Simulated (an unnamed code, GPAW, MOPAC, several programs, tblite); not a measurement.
## PbS2 (2H monolayer) from semi-empirical methods to plane-wave DFT

PbS2 (2H monolayer), relaxed with r2SCAN in the unnamed code, was computed with several methods. In-plane lattice: a = 3.726 Å, b = 3.726 Å, γ = 120.0°; thickness between the outer nuclei 3.33 Å. Pb is surrounded by 6 S at 2.72 Å; S is surrounded by 3 Pb at 2.72 Å. The calculation is spin-unpolarised, and the structure need not be a phase that has been made.

```
Pb S
1.0
     3.72648    0.00000    0.00000
    -1.86324    3.22723    0.00000
     0.00000    0.00000   30.40083
Pb S
1 2
Direct
  0.33333 0.66667 0.29604
  0.66667 0.33333 0.35083
  0.66667 0.33333 0.24126
```
The sheet repeats along a and b alone.

Gaps and times are for a single point on this cell. Times are rough, from shared hosts (Arm Neoverse V2), and each method has its own mesh and cell size. PM7 (MOPAC): levels, charges or heat of formation failed a check of plausibility, so no values are given. PM6 (MOPAC), PM7 (MOPAC), GFN1-xTB (tblite), GFN2-xTB (tblite) treat a cluster of cells at its zone centre, which samples few k points: where these miss a band edge, the gap comes out too large for that reason alone. Gaps from k meshes are read at a limited set of points (mesh, symmetry points, PBE's band edges), so each method's own least gap may be somewhat smaller. xTB and the PM methods were fitted mostly to molecules, and can miss a solid's gap by electronvolts. Minimal bases can be far off for gaps. GLLB-SC's gap includes the derivative discontinuity. d marks a direct gap, i an indirect one (no mark: not told apart), a dash a value that wasn't computed or didn't pass its checks.

```json
{"method": "GFN1-xTB (tblite)", "kind": "tight binding", "gap (eV)": "0.93", "atoms computed": "27"}
{"method": "GFN2-xTB (tblite)", "kind": "tight binding", "gap (eV)": "0.14", "atoms computed": "27"}
{"method": "PM7 (MOPAC)", "kind": "semi-empirical", "gap (eV)": "–", "atoms computed": "27"}
{"method": "PM6 (MOPAC)", "kind": "semi-empirical", "gap (eV)": "4.62", "atoms computed": "27"}
{"method": "light PBE (260 eV and a coarse mesh)", "kind": "light plane-wave", "gap (eV)": "0.17 i", "atoms computed": "3", "processor time": "3.9 s"}
{"method": "PBE/single zeta (GPAW)", "kind": "small basis", "gap (eV)": "0.22 i", "atoms computed": "3"}
{"method": "PBE", "kind": "semilocal", "gap (eV)": "0.18 i", "atoms computed": "3", "processor time": "16 s"}
{"method": "r2SCAN", "kind": "semilocal", "gap (eV)": "0.32 i", "atoms computed": "3", "processor time": "41 s"}
{"method": "GLLB-SC (GPAW)", "kind": "model potential", "gap (eV)": "0.57", "atoms computed": "3"}
```

Against r2SCAN (0.32 eV) and with closed or daggered gaps left aside, the nearest gap at the points sampled is that of PBE/single zeta (GPAW) (-0.10 eV) and the farthest that of PM6 (MOPAC) (+4.30 eV). r2SCAN is only a yardstick of convenience: semilocal gaps usually lie below measured ones, which GLLB-SC and hybrids aim to mend.

Spin-orbit coupling is left out; in compounds of Pb, Bi, Tl or Hg it can lower a gap by up to about 1 eV, split its edges or invert the bands.
